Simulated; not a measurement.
# KSi2: one candidate structure

Where does KSi2 go from the start given, random cell with space group Pcc2 (No. 27)?

Program: an electronic-structure code. Level of theory: DFT PBE, scalar-relativistic, plane waves, PAW. These are calculated values, not measurements.

**1. The system as given**

It takes space group Pcc2 (No. 27, orthorhombic). Conventional cell: a = 4.742 Å, b = 4.784 Å, c = 7.268 Å, α = 90.00°, β = 90.00°, γ = 90.00°. Around K (site symmetry 2) lie 4 Si at 2.53 to 2.88 Å. Si (site symmetry 1) is surrounded by 1 Si at 1.94 Å and 1 K at 2.53 Å.

Coordinates:

```cif
data_structure
_symmetry_space_group_name_H-M 'Pcc2'
_symmetry_Int_Tables_number 27
_cell_length_a 4.7423
_cell_length_b 4.7836
_cell_length_c 7.2683
_cell_angle_alpha 90.000
_cell_angle_beta 90.000
_cell_angle_gamma 90.000
_cell_volume 164.88
loop_
_atom_site_label
_atom_site_type_symbol
_atom_site_symmetry_multiplicity
_atom_site_Wyckoff_symbol
_atom_site_fract_x
_atom_site_fract_y
_atom_site_fract_z
_atom_site_occupancy
K1 K 2 c 0.50000 0.00000 0.75000 1
Si1 Si 4 e 0.33333 0.38227 0.96441 1
```

**2. Rough relaxation on the coarse mesh**

input.yaml reads:

```yaml
crystal:
  lattice:
    - [4.7422800717, 0.0, 0.0]
    - [0.0, 4.7836046083, 0.0]
    - [0.0, 0.0, 7.2682686392]
  atoms:
    - { symbol: K, position: [0.5, 0.0, 0.75] }
    - { symbol: K, position: [0.5, 0.0, 0.25] }
    - { symbol: Si, position: [0.3333333333, 0.3822748684, 0.9644080746] }
    - { symbol: Si, position: [0.6666666667, 0.6177251316, 0.9644080746] }
    - { symbol: Si, position: [0.3333333333, 0.6177251316, 0.4644080746] }
    - { symbol: Si, position: [0.6666666667, 0.3822748684, 0.4644080746] }
basis:
  ecutwfc: 420
kpoints:
  mp_grid: { grid: [4, 4, 4] }
hamiltonian:
  xc: pbe
scf:
  occupations: { method: gaussian, width: 0.1 }
  lower_state_search: "off"
output:
  forces: true
  stress: true
  eigenvalues: true
relax:
  adjacent_minimum: "off"
  f_tol: 0.04
  max_steps: 70
  cell: { stress_tol: 0.4 }
```

Command:

```console
> dft run input.yaml --threads 1 --pin off --max-ram 2560MiB --backend cpu --events-out ev --progress --plain --runs-dir out
```

The log of the run:

```text
Warning: RAYON_NUM_THREADS=1 ignored (pool sized by the plan → 1); use --threads N
Engine: dft, aarch64-unknown-linux-gnu
Pseudopotentials: kind: paw
Pseudopotential: K, paw, valence charge 9, recommended cutoff 420 eV (normal), K.paw
Pseudopotential: Si, paw, valence charge 4, recommended cutoff 420 eV (normal), Si.paw
Functional definition: PBE
  parameter kappa = 0.804
  parameter beta = 0.06672455060314922
  exchange = pbe_x(kappa = kappa, mu = beta*pi^2/3)
  correlation = pbe_c(beta = beta)
Crystal: 6 atoms, lattice volume = 164.882 Å³
Basis set: ecut = 420 eV, 3213 PW (Γ), exchange–correlation on 64×64×100 points (8 copies of the dense FFT grid, shifted against one another)
Bands: 23, of which v1, the nominal top of the filled ones, is band 17 counted from 1 (16 counted from 0)
Symmetry: 4 space group operations
Space group: Pcc2 (ITA 27), of the structure as read, at distance tolerance 5.5e-5 Å
k-points: 27 of 64 (time reversal used)
Non-local potential: K, projectors of the file, l = 0: 3, l = 1: 2, l = 2: 2
Non-local potential: Si, projectors of the file, l = 0: 2, l = 1: 2, l = 2: 2
PAW form: soft (Blöchl's): semilocal exchange-correlation on the pseudo side does not see the compensation charge
PAW one-centre angular grid: K, 110 points (default); XC on 64 Gauss nodes
PAW one-centre angular grid: Si, 110 points (default); XC on 64 Gauss nodes
Initial density: superposition of atomic densities (neutral atoms: chi_scale 0, normalization atom), corrected by the library's trained network
Initial wavefunctions: pseudopotential atomic-orbital guess
Functional: x = pbe(κ = 0.804, μ = 0.2195149727645171), c = pbe(β = 0.06672455060314922)
SCF iter   1: F=—  HF=-5608.487720 eV  |F-HF|=—  |Δ(HF+E_count)|=         —  Δρ=4.20e-3  dr2=3.81e-2  ethr=1.77e-3  ⟨swp⟩=7.6  Hψ=3668  notcnv=0
preconditioner: auto → LDOS  [metal: Δε(μ)=0.012 eV  Ē_g=9.993 eV  σ=0.100 eV  W_gap=0.07  n_scr=28 (ndim 8)  ℏωp=15.8 eV  f_vac=0.027  D(μ)=7.54/eV (n_scr^D=58)  β→1.0]
SCF iter   2: F=—  HF=-5608.487414 eV  |F-HF|=—  |Δ(HF+E_count)|=   3.06e-4  Δρ=2.47e-3  dr2=1.46e-2  ethr=1.12e-4  ⟨swp⟩=2.2  Hψ=1177  notcnv=0  defer=26
SCF iter   3: F=—  HF=-5608.486535 eV  |F-HF|=—  |Δ(HF+E_count)|=   8.79e-4  Δρ=8.17e-4  dr2=9.97e-4  ethr=4.29e-5  ⟨swp⟩=2.1  Hψ=813  notcnv=0  defer=26
SCF iter   4: F=—  HF=-5608.487093 eV  |F-HF|=—  |Δ(HF+E_count)|=   5.58e-4  Δρ=2.83e-4  dr2=9.81e-5  ethr=2.93e-6  ⟨swp⟩=2.1  Hψ=1007  notcnv=0  defer=26
SCF iter   5: F=—  HF=-5608.487075 eV  |F-HF|=—  |Δ(HF+E_count)|=   1.79e-5  Δρ=9.88e-5  dr2=1.03e-5  ethr=2.89e-7  ⟨swp⟩=2.0  Hψ=1005  notcnv=0  defer=26
SCF iter   6: F=—  HF=-5608.487080 eV  |F-HF|=—  |Δ(HF+E_count)|=   4.60e-6  Δρ=3.62e-5  dr2=1.18e-6  ethr=3.04e-8  ⟨swp⟩=2.0  Hψ=983  notcnv=0  defer=26
SCF iter   7: F=—  HF=-5608.487081 eV  |F-HF|=—  |Δ(HF+E_count)|=   1.18e-6  Δρ=1.30e-5  dr2=2.41e-7  ethr=3.47e-9  ⟨swp⟩=2.0  Hψ=1002  notcnv=0  defer=26
SCF iter   8: F=-5608.487081 eV  HF=-5608.487081 eV  |F-HF|=1.47e-8  |Δ(HF+E_count)|=   1.09e-7  Δρ=4.73e-6  dr2=2.26e-8  ethr=2.94e-10  ⟨swp⟩=9.8  Hψ=2899  notcnv=0
SCF 1 converged in 8 iterations: F = -5608.487081 eV  dr2 = 2.26e-8
relax step   1: F+E_penalty+E_count = -5608.48708087 eV  Δ(F+E_penalty+E_count) = +0.000e0 eV  max|allowed force component| = 6.155e0 eV/Å  Δτ_max = 0.0000 Å  P = +18.114 GPa  Ω = 164.882 Å³  (8 SCF iters, dr2 threshold 1.00e-7 eV, accepted)
Crystal: 6 atoms, lattice volume = 178.451 Å³
Basis set: ecut = 420 eV, 3479 PW (Γ), exchange–correlation on 64×64×100 points (8 copies of the dense FFT grid, shifted against one another)
Initial density: handed on by an earlier stage of this run
Initial wavefunctions: those handed on with the density
iter 1 solved again at ethr=2.06e-3 eV; its pass at ethr=3.10e-3 eV (dr2=7.01e-1 eV) is discarded
SCF iter   1: F=—  HF=-5612.783044 eV  |F-HF|=—  |Δ(HF+E_count)|=         —  Δρ=1.41e-2  dr2=7.02e-1  ethr=2.06e-3  ⟨swp⟩=1.0  Hψ=4277  notcnv=0
preconditioner: auto → LDOS  [metal: Δε(μ)=0.039 eV  Ē_g=9.753 eV  σ=0.100 eV  W_gap=0.22  n_scr=28 (ndim 8)  ℏωp=15.2 eV  f_vac=0.023  D(μ)=5.90/eV (n_scr^D=36)  β→1.0]
SCF iter   2: F=—  HF=-5612.540044 eV  |F-HF|=—  |Δ(HF+E_count)|=   2.43e-1  Δρ=8.39e-3  dr2=1.48e-1  ethr=2.06e-3  ⟨swp⟩=3.3  Hψ=1168  notcnv=0  defer=2
SCF iter   3: F=—  HF=-5612.563308 eV  |F-HF|=—  |Δ(HF+E_count)|=   2.33e-2  Δρ=2.58e-3  dr2=2.02e-2  ethr=4.34e-4  ⟨swp⟩=2.3  Hψ=1118  notcnv=0  defer=17
SCF iter   4: F=—  HF=-5612.563185 eV  |F-HF|=—  |Δ(HF+E_count)|=   1.23e-4  Δρ=1.03e-3  dr2=2.82e-3  ethr=5.94e-5  ⟨swp⟩=2.7  Hψ=1092  notcnv=0  defer=17
SCF iter   5: F=—  HF=-5612.562953 eV  |F-HF|=—  |Δ(HF+E_count)|=   2.31e-4  Δρ=3.92e-4  dr2=3.76e-4  ethr=8.30e-6  ⟨swp⟩=2.0  Hψ=1007  notcnv=0  defer=17
SCF iter   6: F=—  HF=-5612.562789 eV  |F-HF|=—  |Δ(HF+E_count)|=   1.64e-4  Δρ=1.42e-4  dr2=5.21e-5  ethr=1.11e-6  ⟨swp⟩=2.4  Hψ=1084  notcnv=0  defer=17
SCF iter   7: F=—  HF=-5612.562804 eV  |F-HF|=—  |Δ(HF+E_count)|=   1.54e-5  Δρ=3.90e-5  dr2=2.47e-6  ethr=1.53e-7  ⟨swp⟩=2.7  Hψ=1052  notcnv=0  defer=17
SCF iter   8: F=-5612.562806 eV  HF=-5612.562806 eV  |F-HF|=6.13e-8  |Δ(HF+E_count)|=   1.42e-6  Δρ=1.02e-5  dr2=1.68e-7  ethr=1.76e-9  ⟨swp⟩=9.6  Hψ=3292  notcnv=0
SCF 2 converged in 8 iterations: F = -5612.562806 eV  dr2 = 1.68e-7
relax step   2: F+E_penalty+E_count = -5612.56280592 eV  Δ(F+E_penalty+E_count) = -4.076e0 eV  max|allowed force component| = 2.089e0 eV/Å  Δτ_max = 0.1946 Å  P = +5.331 GPa  Ω = 178.451 Å³  energy of the carried Pulay correction = -8.723e-4 eV  (8 SCF iters, dr2 threshold 6.00e-7 eV, accepted)
Crystal: 6 atoms, lattice volume = 180.382 Å³
Basis set: ecut = 420 eV, 3527 PW (Γ), exchange–correlation on 64×64×100 points (8 copies of the dense FFT grid, shifted against one another)
iter 1 solved again at ethr=8.72e-4 eV; its pass at ethr=3.10e-3 eV (dr2=2.97e-1 eV) is discarded
SCF iter   1: F=—  HF=-5614.429484 eV  |F-HF|=—  |Δ(HF+E_count)|=         —  Δρ=9.59e-3  dr2=3.00e-1  ethr=8.72e-4  ⟨swp⟩=1.0  Hψ=4106  notcnv=0
preconditioner: auto → LDOS  [metal: Δε(μ)=0.047 eV  Ē_g=9.794 eV  σ=0.100 eV  W_gap=0.26  n_scr=28 (ndim 8)  ℏωp=15.1 eV  f_vac=0.015  D(μ)=3.00/eV (n_scr^D=16)  β→1.0]
SCF iter   2: F=—  HF=-5614.386882 eV  |F-HF|=—  |Δ(HF+E_count)|=   4.26e-2  Δρ=6.44e-3  dr2=1.64e-1  ethr=8.72e-4  ⟨swp⟩=3.0  Hψ=1151  notcnv=0
SCF iter   3: F=—  HF=-5614.345808 eV  |F-HF|=—  |Δ(HF+E_count)|=   4.11e-2  Δρ=1.01e-3  dr2=4.49e-3  ethr=4.84e-4  ⟨swp⟩=2.5  Hψ=1101  notcnv=0  defer=8
SCF iter   4: F=—  HF=-5614.345628 eV  |F-HF|=—  |Δ(HF+E_count)|=   1.81e-4  Δρ=2.88e-4  dr2=2.40e-4  ethr=1.32e-5  ⟨swp⟩=2.0  Hψ=840  notcnv=0  defer=8
SCF iter   5: F=—  HF=-5614.345756 eV  |F-HF|=—  |Δ(HF+E_count)|=   1.29e-4  Δρ=1.92e-4  dr2=5.91e-5  ethr=7.07e-7  ⟨swp⟩=2.0  Hψ=1033  notcnv=0  defer=8
SCF iter   6: F=—  HF=-5614.345738 eV  |F-HF|=—  |Δ(HF+E_count)|=   1.81e-5  Δρ=3.02e-5  dr2=1.67e-6  ethr=1.74e-7  ⟨swp⟩=2.0  Hψ=798  notcnv=0  defer=8
SCF iter   7: F=-5614.345740 eV  HF=-5614.345740 eV  |F-HF|=5.49e-8  |Δ(HF+E_count)|=   1.90e-6  Δρ=9.77e-6  dr2=1.44e-7  ethr=1.76e-9  ⟨swp⟩=7.4  Hψ=3025  notcnv=0
SCF 3 converged in 7 iterations: F = -5614.345740 eV  dr2 = 1.44e-7
relax step   3: F+E_penalty+E_count = -5614.34574025 eV  Δ(F+E_penalty+E_count) = -1.783e0 eV  max|allowed force component| = 1.236e0 eV/Å  Δτ_max = 0.1968 Å  P = +0.896 GPa  Ω = 180.382 Å³  energy of the carried Pulay correction = -9.909e-4 eV  (7 SCF iters, dr2 threshold 6.00e-7 eV, accepted)
[... from here on, the SCF cycles and remarks between the steps are left out ...]
relax step   4: F+E_penalty+E_count = -5615.48165647 eV  Δ(F+E_penalty+E_count) = -1.136e0 eV  max|allowed force component| = 4.247e-1 eV/Å  Δτ_max = 0.1355 Å  P = +1.164 GPa  Ω = 181.520 Å³  energy of the carried Pulay correction = -1.060e-3 eV  (6 SCF iters, dr2 threshold 6.00e-7 eV, accepted)
relax step   5: F+E_penalty+E_count = -5615.66111506 eV  Δ(F+E_penalty+E_count) = -1.795e-1 eV  max|allowed force component| = 1.229e-1 eV/Å  Δτ_max = 0.0278 Å  P = +2.038 GPa  Ω = 187.684 Å³  energy of the carried Pulay correction = -1.428e-3 eV  (7 SCF iters, dr2 threshold 6.00e-7 eV, accepted)
relax step   6: F+E_penalty+E_count = -5615.75315876 eV  Δ(F+E_penalty+E_count) = -9.204e-2 eV  max|allowed force component| = 5.475e-2 eV/Å  Δτ_max = 0.0410 Å  P = +0.393 GPa  Ω = 199.430 Å³  energy of the carried Pulay correction = -2.094e-3 eV  (6 SCF iters, dr2 threshold 6.00e-7 eV, accepted)
relax step   7: F+E_penalty+E_count = -5615.75235188 eV  Δ(F+E_penalty+E_count) = +8.069e-4 eV  max|allowed force component| = 1.075e-1 eV/Å  Δτ_max = 0.0449 Å  P = +0.400 GPa  Ω = 201.374 Å³  energy of the carried Pulay correction = -2.200e-3 eV  (5 SCF iters, dr2 threshold 6.00e-7 eV, rejected (line search))
relax step   8: F+E_penalty+E_count = -5615.76071215 eV  Δ(F+E_penalty+E_count) = -7.553e-3 eV  max|allowed force component| = 2.192e-2 eV/Å  Δτ_max = 0.0065 Å  P = +0.317 GPa  Ω = 200.755 Å³  energy of the carried Pulay correction = -2.166e-3 eV  (7 SCF iters, accepted)
relax step   9: F+E_penalty+E_count = -5615.77750545 eV  Δ(F+E_penalty+E_count) = -1.679e-2 eV  max|allowed force component| = 2.635e-2 eV/Å  Δτ_max = 0.0082 Å  P = +0.184 GPa  Ω = 203.761 Å³  energy of the carried Pulay correction = -2.329e-3 eV  (5 SCF iters, dr2 threshold 6.00e-7 eV, accepted)
relax step  10: F+E_penalty+E_count = -5615.78501163 eV  Δ(F+E_penalty+E_count) = -7.506e-3 eV  max|allowed force component| = 5.099e-3 eV/Å  Δτ_max = 0.0101 Å  P = +0.077 GPa  Ω = 205.098 Å³  energy of the carried Pulay correction = -2.401e-3 eV  (5 SCF iters, dr2 threshold 4.51e-7 eV, accepted)
relax step  11: F+E_penalty+E_count = -5615.81272764 eV  Δ(F+E_penalty+E_count) = -2.772e-2 eV  max|allowed force component| = 6.736e-3 eV/Å  Δτ_max = 0.0000 Å  P = +0.222 GPa  Ω = 205.098 Å³  stress off target by 5.07e-1 GPa  SCF on the basis re-selected at this cell (its energy is not comparable with the rows above)  (5 SCF iters)
relax step  12: F+E_penalty+E_count = -5615.82183187 eV  Δ(F+E_penalty+E_count) = -9.104e-3 eV  max|allowed force component| = 7.210e-3 eV/Å  Δτ_max = 0.0056 Å  P = +0.083 GPa  Ω = 208.108 Å³  energy of the carried Pulay correction = -1.762e-4 eV  (5 SCF iters, dr2 threshold 6.00e-7 eV, accepted)
relax step  13: F+E_penalty+E_count = -5615.82325891 eV  Δ(F+E_penalty+E_count) = -1.427e-3 eV  max|allowed force component| = 2.427e-3 eV/Å  Δτ_max = 0.0058 Å  P = +0.001 GPa  Ω = 209.605 Å³  energy of the carried Pulay correction = -2.727e-4 eV  (6 SCF iters, accepted)
Basis set: ecut = 420 eV, 4101 PW (Γ), exchange–correlation on 60×72×128 points (8 copies of the dense FFT grid, shifted against one another)
iter 1 solved again at ethr=1.60e-7 eV; its pass at ethr=3.10e-3 eV (dr2=5.46e-5 eV) is discarded
SCF iter   1: F=—  HF=-5615.823678 eV  |F-HF|=—  |Δ(HF+E_count)|=         —  Δρ=1.96e-5  dr2=7.78e-8  ethr=1.60e-7  ⟨swp⟩=3.3  Hψ=5350  notcnv=0
preconditioner: auto → LDOS  [metal: Δε(μ)=0.024 eV  Ē_g=10.170 eV  σ=0.100 eV  W_gap=0.14  n_scr=36 (ndim 8)  ℏωp=14.0 eV  f_vac=0.014  D(μ)=3.15/eV (n_scr^D=16)  β→1.0]
SCF iter   2: F=—  HF=-5615.823696 eV  |F-HF|=—  |Δ(HF+E_count)|=   1.79e-5  Δρ=2.41e-6  dr2=8.51e-9  ethr=2.29e-10  ⟨swp⟩=2.6  Hψ=1165  notcnv=0
SCF iter   3: F=-5615.823696 eV  HF=-5615.823696 eV  |F-HF|=3.25e-10  |Δ(HF+E_count)|=   6.41e-9  Δρ=4.80e-7  dr2=4.70e-10  ethr=1.13e-11  ⟨swp⟩=8.0  Hψ=2940  notcnv=0
SCF 14 converged in 3 iterations: F = -5615.823696 eV  dr2 = 4.70e-10
relax step  14: F+E_penalty+E_count = -5615.82369610 eV  Δ(F+E_penalty+E_count) = -4.372e-4 eV  max|allowed force component| = 2.416e-3 eV/Å  Δτ_max = 0.0000 Å  P = +0.002 GPa  Ω = 209.605 Å³  stress off target by 2.77e-2 GPa  SCF on the basis re-selected at this cell (its energy is not comparable with the rows above)  (3 SCF iters)
basis re-selected at this cell: Δ(F+E_penalty+E_count) = -4.372e-4 eV, ΔP = +0.001 GPa vs the last step (what re-selecting the basis moved, of the pressure what is left beyond the Pulay correction that the steps carried, after the strain that the cell walked since its last selection, with what the two solves' SCF thresholds leave and, on support functions, any second-order correction that the steps lacked; it is no measure of the basis error at this ecutwfc). The dense FFT grid was sized anew with the basis: this SCF ran on 30×36×64 points, the steps before it on 30×36×60, so part of this shift can come from that change (see relax.cell in the input reference). This SCF's stress stands 2.77e-2 GPa from its target on what of the cell is left free (relax.cell.stress_tol is 4.00e-1 GPa) and its largest allowed force component is 2.42e-3 eV/Å (relax.f_tol is 4.00e-2 eV/Å): within both
SCF converged after 3 iterations
Free energy (F): -5615.823696 eV
Harris-Foulkes:  -5615.823696 eV  (|F-HF|=3.25e-10)
Internal energy: -5615.807961 eV  (E = F + TS)
E sigma→0 (E₀):  -5615.815828 eV
Entropy (-TS):   -0.015735 eV (-2.623 meV/atom)
Fermi energy:    2.666550 eV
--- Per-component energies (eV) ---
  E_band       = -266.282709
  E_kinetic    = 658.146993
  E_local      = -1542.231969  (includes V_loc(G=0)·N_el)
  E_nonlocal   = 130.891415
  E_hartree    = 530.733532
  E_xc         = -485.537672
  E_vxc        = -508.857060  (∫ρ·V_xc dr)
  E_paw        = -3612.862227  (= ΣΔE_a)
  E_vpaw       = -65.699455  (= ΣTr[D̂ρ^β])
  E_aug_tail   = 0.000021  (compensation charges beyond the density's cutoff)
  E_ewald      = -1294.948053
  E_smearing   = -0.015735  (= −TS)
  E_closure    = -0.000000  (closes the sum)
  Σ components = -5615.823696   (vs F -5615.823696, Δ=0.00e0)
--- Forces (eV/Å), atoms counted from 1 ---
  atom   1  K      0.00000000    -0.00000000     0.00163760
  atom   2  K      0.00000000     0.00000000     0.00163760
  atom   3  Si    -0.00120218    -0.00241643    -0.00081938
  atom   4  Si     0.00120218     0.00241643    -0.00081938
  atom   5  Si    -0.00120218     0.00241643    -0.00081938
  atom   6  Si     0.00120218    -0.00241643    -0.00081938
  max |Σ_I F_I| component: 2.32e-6 eV/Å
--- Stress (GPa, compression-positive) ---
       -0.022546       0.000000       0.000000
        0.000000       0.001513       0.000000
        0.000000       0.000000       0.027749
  P = ⅓ Tr σ = 0.0022 GPa (0.022 kbar)
--- Band table (eV; the first three rows and the last of 27) ---
  k-point 0: bands = ["-27.7855", "-27.7836", "-11.3249", "-11.3032", "-11.2984", "-11.2579", "-11.2509", "-11.2415", "-6.7215", "-6.4883", "-0.3499", "-0.2314", "0.0812", "0.2042", "0.2747", "1.7766", "2.4370", "2.5826", "3.5943", "4.5701", "5.4660", "6.1274", "6.4068"]
  k-point 1: bands = ["-27.7852", "-27.7839", "-11.3153", "-11.3025", "-11.2991", "-11.2679", "-11.2495", "-11.2428", "-6.6890", "-6.5243", "-0.3331", "-0.2495", "0.2145", "0.2629", "0.2644", "1.4080", "2.4568", "2.5595", "3.7603", "4.4124", "5.9434", "6.1760", "6.3713"]
  k-point 2: bands = ["-27.7846", "-27.7846", "-11.3008", "-11.3008", "-11.2917", "-11.2917", "-11.2462", "-11.2462", "-6.6085", "-6.6085", "-0.2919", "-0.2919", "0.2395", "0.2395", "0.7598", "0.7598", "2.5065", "2.5065", "4.0806", "4.0806", "6.2805", "6.2805", "6.7746"]
  k-point 26: bands = ["-27.7808", "-27.7808", "-11.3704", "-11.3704", "-11.2744", "-11.2744", "-11.2597", "-11.2597", "-4.7670", "-4.7670", "-4.6877", "-4.6877", "1.7217", "1.7217", "1.7756", "1.7756", "2.6601", "2.6601", "2.6844", "2.6844", "7.2993", "7.2993", "7.9196"]
--- Relaxed structure (12 steps of the walk, 11 accepted, 2 SCFs on fresh bases) ---
  F+E_penalty+E_count = -5615.82369610 eV   max|allowed force component| = 2.416e-3 eV/Å   (the final SCF, on the basis selected at the relaxed cell)
  cell:  # Å, volume = 209.6054 Å³
    - [4.37037798857048, 0.0, 0.0]
    - [0.0, 5.192236680358177, 0.0]
    - [0.0, 0.0, 9.236959626344268]
  atoms:
    - { symbol: K, position: [0.5, 4.532992424182853e-19, 0.7261807823587758] }
    - { symbol: K, position: [0.5, 4.532992424182853e-19, 0.22618078235877562] }
    - { symbol: Si, position: [0.2504894523925309, 0.4413457185234726, 0.9763176834206122] }
    - { symbol: Si, position: [0.749510547607469, 0.5586542814765274, 0.9763176834206122] }
    - { symbol: Si, position: [0.2504894523925309, 0.5586542814765274, 0.47631768342061215] }
    - { symbol: Si, position: [0.749510547607469, 0.4413457185234726, 0.47631768342061215] }
```

It took 2.3 min on 1 thread of Arm Neoverse V2, shared host; peak memory 0.42 GiB.

Step by step:

```
step  energy from step 1 (eV/cell)  largest force component (eV/Å)  pressure (GPa)  volume (Å³)
   1                        0.0000                          6.1553           18.11       164.88
   2                       -4.0757                          2.0886            5.33       178.45
   3                       -5.8587                          1.2356            0.90       180.38
   4                       -6.9946                          0.4247            1.16       181.52
   5                       -7.1740                          0.1229            2.04       187.68
   6                       -7.2661                          0.0547            0.39       199.43
   7                       -7.2653                          0.1075            0.40       201.37
   8                       -7.2736                          0.0219            0.32       200.75
   9                       -7.2904                          0.0263            0.18       203.76
  10                       -7.2979                          0.0051            0.08       205.10
  11                       -7.3256                          0.0067            0.22       205.10
  12                       -7.3348                          0.0072            0.08       208.11
  13                       -7.3362                          0.0024            0.00       209.61
  14                       -7.3366                          0.0024            0.00       209.61
```

Step 1 is the start. Steps 11, 14 each repeat the geometry before them on a plane-wave basis chosen anew, so the energy can jump there without any move. Step 7 was tried and not accepted.

|  | before | after | change |
| --- | --- | --- | --- |
| a (Å) | 4.742 | 4.370 | -7.8 % |
| b (Å) | 4.784 | 5.192 | +8.5 % |
| c (Å) | 7.268 | 9.237 | +27.1 % |
| volume (Å³/atom) | 27.48 | 34.93 | +27.1 % |
| shortest distance (Å) | 1.941 | 2.264 | +16.7 % |
| space group (0.01 Å) | Pcc2 | Pccm | changed |

The run keeps the 4 symmetry operations of the start, so it could not have lowered the symmetry.

(Continued in part 2 of 3.)
